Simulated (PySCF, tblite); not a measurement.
# C₃H₄BrCl₂ radical: geometry, infrared bands and EPR parameters

Wanted: the infrared bands and EPR parameters of C₃H₄BrCl₂ radical (`Cl[C](Cl)CCBr`), by calculation.

The runs use tblite 0.8.0 and PySCF 2.14.0, with density-fitted response routines of our own; the level of theory stands in each step. All values are computed, except where a source is named. Atoms are numbered from 0 throughout.

## Step 1: The starting structure

10 atoms, charge 0, multiplicity 2; geometry from: force field or distance geometry start.

Bonds of the start (Å): Cl0–C1 1.71, C1–Cl2 1.70, C1–C3 1.49, C3–C4 1.51, C4–Br5 1.94, C3–H6 1.10, C3–H7 1.11, C4–H8 1.10, C4–H9 1.10.

## Step 2: Optimising the geometry with GFN2-xTB

The job: settings as JSON, then the geometry in Å.

```
{"job": {"kind": "relax", "xc": "GFN2-xTB", "basis": "xTB"}, "charge": 0, "multiplicity": 2}
Cl    -2.436100    -1.048400    -0.145300
C     -1.389800     0.247700     0.222900
Cl    -1.880400     1.868900     0.108000
C      0.026000    -0.049000     0.588900
C      0.909900    -0.121100    -0.629100
Br     2.741100    -0.514100    -0.113200
H      0.076200    -1.002700     1.142300
H      0.407400     0.710900     1.296400
H      0.948100     0.829100    -1.173800
H      0.606400    -0.916600    -1.319700
```

The run is started by

```sh
$ OMP_NUM_THREADS=1 python probes_run.py task.json out
```

One launch serves the whole session: the jobs run in the order shown.

Output:

```text
step      E/eV     max force
  0    -587.33719    1.034
  1    -587.36067    0.362
  2    -587.36813    0.254
  3    -587.37775    0.351
  4    -587.38355    0.264
  5    -587.38700    0.195
  6    -587.38934    0.146
  7    -587.39260    0.292
  8    -587.39623    0.333
  9    -587.39919    0.211
 10    -587.40141    0.143
 11    -587.40303    0.130
 12    -587.40511    0.220
 13    -587.40789    0.227
 14    -587.41083    0.153
 15    -587.41335    0.157
 16    -587.41549    0.152
 17    -587.41744    0.170
 18    -587.41925    0.119
 19    -587.42091    0.125
 20    -587.42227    0.094
 21    -587.42327    0.101
 22    -587.42404    0.097
 23    -587.42475    0.092
 24    -587.42547    0.086
 25    -587.42595    0.068
 26    -587.42619    0.052
 27    -587.42640    0.052
 28    -587.42664    0.047
 29    -587.42683    0.046
 30    -587.42691    0.020
 31    -587.42693    0.006
```

Hardware: 1 thread of Arm Neoverse V1, shared host.

The steps of the relaxation:

```tsv
step	energy from step 0 (eV)	largest force (eV/Å)
0	0.0000	1.0337
1	-0.0235	0.3624
2	-0.0309	0.2540
3	-0.0406	0.3508
4	-0.0464	0.2641
5	-0.0498	0.1951
6	-0.0521	0.1463
7	-0.0554	0.2917
8	-0.0590	0.3333
9	-0.0620	0.2105
10	-0.0642	0.1434
11	-0.0658	0.1304
12	-0.0679	0.2202
13	-0.0707	0.2269
14	-0.0736	0.1534
15	-0.0762	0.1568
16	-0.0783	0.1522
17	-0.0803	0.1702
18	-0.0821	0.1191
19	-0.0837	0.1249
20	-0.0851	0.0939
21	-0.0861	0.1011
22	-0.0869	0.0971
23	-0.0876	0.0919
24	-0.0883	0.0861
25	-0.0888	0.0677
26	-0.0890	0.0517
27	-0.0892	0.0522
28	-0.0895	0.0467
29	-0.0896	0.0462
30	-0.0897	0.0199
31	-0.0897	0.0060
```

Distances of close pairs at the start and the end, largest changes first:

```tsv
bond	before (Å)	after (Å)	change (Å)
C3–C4	1.507	1.533	+0.026
C3–H7	1.106	1.092	-0.014
C1–Cl2	1.698	1.710	+0.012
C3–H6	1.104	1.092	-0.011
C4–H9	1.096	1.089	-0.007
C4–H8	1.096	1.089	-0.007
C1–C3	1.492	1.485	-0.007
C4–Br5	1.943	1.949	+0.007
```

The next job starts from the end point, and lists it.

## Step 3: Harmonic vibrations with GFN2-xTB

The job: settings as JSON, then the geometry in Å.

```
{"job": {"kind": "ir", "xc": "GFN2-xTB", "basis": "xTB"}, "charge": 0, "multiplicity": 2}
Cl    -2.347726    -1.004511    -0.305080
C     -1.386965     0.232565     0.381250
Cl    -1.809453     1.829455    -0.061616
C      0.038400    -0.063486     0.675554
C      0.867156    -0.113311    -0.613159
Br     2.734270    -0.504778    -0.212812
H      0.106350    -1.026139     1.187371
H      0.437554     0.712124     1.333065
H      0.851909     0.845009    -1.129986
H      0.517387    -0.902273    -1.277114
```

Output:

```text
mode    cm-1     km/mol
  1      50.3      2.50
  2      75.8      4.88
  3     102.7      1.02
  4     178.9      4.99
  5     280.7      4.34
  6     298.2      2.55
  7     404.8     28.64
  8     578.7      7.10
  9     651.2      2.93
 10     730.2      0.67
 11     799.1      3.60
 12    1004.2     11.00
 13    1005.2      9.99
 14    1125.9     16.67
 15    1133.6     19.18
 16    1220.7     22.42
 17    1239.4      3.69
 18    1289.4     39.75
 19    1430.7      2.01
 20    1441.7      8.26
 21    2977.5      3.58
 22    2977.9      1.97
 23    3002.7      8.78
 24    3005.8      4.45
```

The strongest bands and the atoms that carry them (share of the mass-weighted mode):

```tsv
cm⁻¹	km/mol	atoms
405	28.6	C1 65 %, C4 11 %
1004	11.0	C3 46 %, C4 43 %
1005	10.0	H8 20 %, H9 20 %, C3 16 %, C4 11 %
1126	16.7	C1 61 %, C3 26 %
1134	19.2	H8 23 %, H9 23 %, H6 19 %, H7 18 %
1221	22.4	H8 37 %, H9 36 %, C4 11 %
1289	39.8	H6 33 %, H7 33 %, C3 18 %
3003	8.8	H8 51 %, H9 42 %
```

## Step 4: EPR parameters: B3LYP/def2-TZVP-core+pcH-1

The job, as its differences from that of step 3:

```diff
@@ -1,2 +1,2 @@
-{"job": {"kind": "ir", "xc": "GFN2-xTB", "basis": "xTB"}, "charge": 0, "multiplicity": 2}
+{"job": {"kind": "epr", "basis": "pcH-1"}, "charge": 0, "multiplicity": 2}
 Cl    -2.347726    -1.004511    -0.305080
```

Method: UKS B3LYP, def2-TZVP-core on Br, pcH-1 on C Cl H, non-relativistic, mean-field spin-orbit, GIAO.

Output:

```text
UKS, coarse grid
  cycle   1  E = -3611.23006626  |g| = 1.58e+00
  cycle   2  E = -3611.21493775  |g| = 6.04e-01
  cycle   3  E = -3611.22078513  |g| = 4.11e-01
  cycle   4  E = -3611.28498107  |g| = 1.18e-01
  cycle   5  E = -3611.29077675  |g| = 1.58e-02
  cycle   6  E = -3611.29085504  |g| = 7.38e-03
  cycle   7  E = -3611.29088385  |g| = 2.38e-03
  cycle   8  E = -3611.29088630  |g| = 1.10e-03
  cycle   9  E = -3611.29088532  |g| = 2.96e-04
UKS, final grid
  cycle   1  E = -3611.29089676  |g| = 3.42e-04
  cycle   2  E = -3611.29089672  |g| = 4.86e-04
  cycle   3  E = -3611.29089681  |g| = 6.37e-05
  cycle   4  E = -3611.29089681  |g| = 3.62e-05
  cycle   5  E = -3611.29089681  |g| = 6.32e-06
E = -3611.29089681 Eh   <S^2> = 0.7540 (exact 0.7500)
g shifts (ppm)      1          2          3
  rmc          -209       -209       -209
  gc              3         18         25
  oz_so         437      11993      12392
  total         231      11802      12207
hyperfine (MHz)  atom isotope    a_iso     a_fc   dipolar eigenvalues
    0  35Cl      11.68      11.59    -28.07    -18.43     46.50
    1   13C     247.28     246.49    -76.48    -76.29    152.78
    2  35Cl      11.68      11.59    -28.08    -18.44     46.52
    3   13C     -12.25     -12.28     -2.10     -1.67      3.77
    4   13C      69.30      69.18     -4.75     -4.59      9.34
    5  79Br       3.39       1.64    -18.29    -13.16     31.45
    6    1H      22.94      22.92     -5.22     -4.50      9.72
    7    1H      22.61      22.59     -5.21     -4.50      9.71
    8    1H      -3.73      -3.74     -3.74     -1.45      5.19
    9    1H      -3.73      -3.75     -3.75     -1.45      5.19
```

Wall time 3 min (1 thread of Arm Neoverse V1, shared host); peak memory 1.2 GiB.

Principal g values 2.00255, 2.01412, 2.01453; g(iso) = 2.01040, against 2.00232 for a free electron.

Hyperfine couplings; where a row names several nuclei, a(iso) is their mean (it holds for fast rotation or exchange) and the dipolar term the largest among them:

```tsv
nuclei	isotope	a(iso) (MHz)	a(iso) (G, at g = 2.0023)	largest dipolar term (MHz)
C1	13C	247.3	88.2	152.8
C4	13C	69.3	24.7	9.3
H6, H7	1H	22.8	8.1	9.7
C3	13C	-12.2	-4.4	3.8
Cl0, Cl2	35Cl	11.7	4.2	46.5
H8, H9	1H	-3.7	-1.3	5.2
Br5	79Br	3.4	1.2	31.4
```

Mulliken spin populations:

```tsv
atom	value (e)
Cl0	0.08
C1	0.81
Cl2	0.08
C3	-0.05
C4	0.04
Br5	0.02
H6	0.01
H7	0.01
H8	0.00
H9	0.00
```

In first order the couplings over 0.8 MHz of 1H, 35Cl, 79Br give 252 distinct lines over 47.5 G, if the averaged nuclei exchange fast; the same motion can average rows kept apart here too.

The fields below are evaluated on a grid from the run's orbitals.

ELF in a plane through or near 3 of the atoms.

Ten even steps from '0' (0.00) to '9' (0.91):
```
0000000000000000000000000000
0000000000000000000000000000
0000000000000000222210000000
0000000000000002577653100000
0000011000000004899987520000
0000233200000004998588730000
0002577620043002874859951000
0014899841387100572479951000
0016899764688311488787620000
0026984368623523676411000000
0026984368643533676410000000
0016899764688311488887620000
0014899841388200572279951000
0002577620165002883959951000
0000233200010004997498730000
0000011000000004899887520000
0000000000000002677642100000
0000000000000000222210000000
0000000000000000000000000000
0000000000000000000000000000
```
The map spans 10.8 Å across and 8.1 Å up, centred on the molecule. Atoms in the plane (x, y in Å): Cl0 (2.1, -1.5), Cl2 (2.1, 1.4), C4 (-0.9, 0.0).

log10 of the density (e/Å³) in the same plane.

Ten even steps from '0' (-4.0) to '9' (2.8):
```
0000000000000000001100000000
0000000000000001122221100000
0000000000000012233332210000
0000111111111123344443321000
0001222222222223455554432000
0012223322233234556655432100
0122334433344334567865432100
1123444544454444566765432100
1223455555555544556554432100
1234556655576555555544321000
1234556655576555555544321000
1223455555555544555554432100
1123444444455444566765432100
0122334433344334567965432111
0012223322233334556655432111
0001222222222223455554432111
0000111111111123344443321000
0000000000000012233332210000
0000000000000001122221100000
0000000000000000001100000000
```
The map spans 10.8 Å across and 8.1 Å up, centred on the molecule. Atoms in the plane (x, y in Å): Cl0 (2.1, -1.5), Cl2 (2.1, 1.4), C4 (-0.9, 0.0).

On the surface of density 0.002 e/bohr³ the electrostatic potential runs from -0.47 V near Br5 to 1.08 V near H9.

The spin density lies nearest to C1 64 %; Cl0, Cl2 about 12 % each.

## Step 5: Outcome

| quantity | value |
| --- | --- |
| strongest single infrared mode (GFN2-xTB) | 1289 cm⁻¹, 40 km/mol |
| zero-point energy (GFN2-xTB) | 38.6 kcal/mol |
| g(iso) (B3LYP) | 2.01040 |
| ⟨S²⟩ | 0.754 (exact 0.75) |
| largest a(iso) (averaged by class) | 13C on C1, 247.3 MHz |
| potential on the surface of density 0.002 e/bohr³, 1st and 99th percentile | -0.47 V and 1.08 V |

What this shows: Relaxing lowered the energy by 0.090 eV in 31 steps; the close pair that moved most is C3–C4, from 1.507 to 1.533 Å. All 24 modes are real, so the xTB geometry is a minimum. The strongest single mode, at 1289 cm⁻¹, is carried by H6, H7, C3. Unscaled tight-binding wavenumbers are off by several per cent, some by more. Its intensities can rank the bands wrongly. C1 carries the largest spin population, 0.81 e. The isotropic g lies 8.1 ppt above the free-electron value. The hyperfine terms hold no scalar relativity, which the heavier nuclei need. These values are for one conformer; the search (at its own cheap level) found 2 more, at 0.00, 1.18 kcal/mol (those within 0.05 may be mirror or relabelled copies), and measured spectra average over such forms.
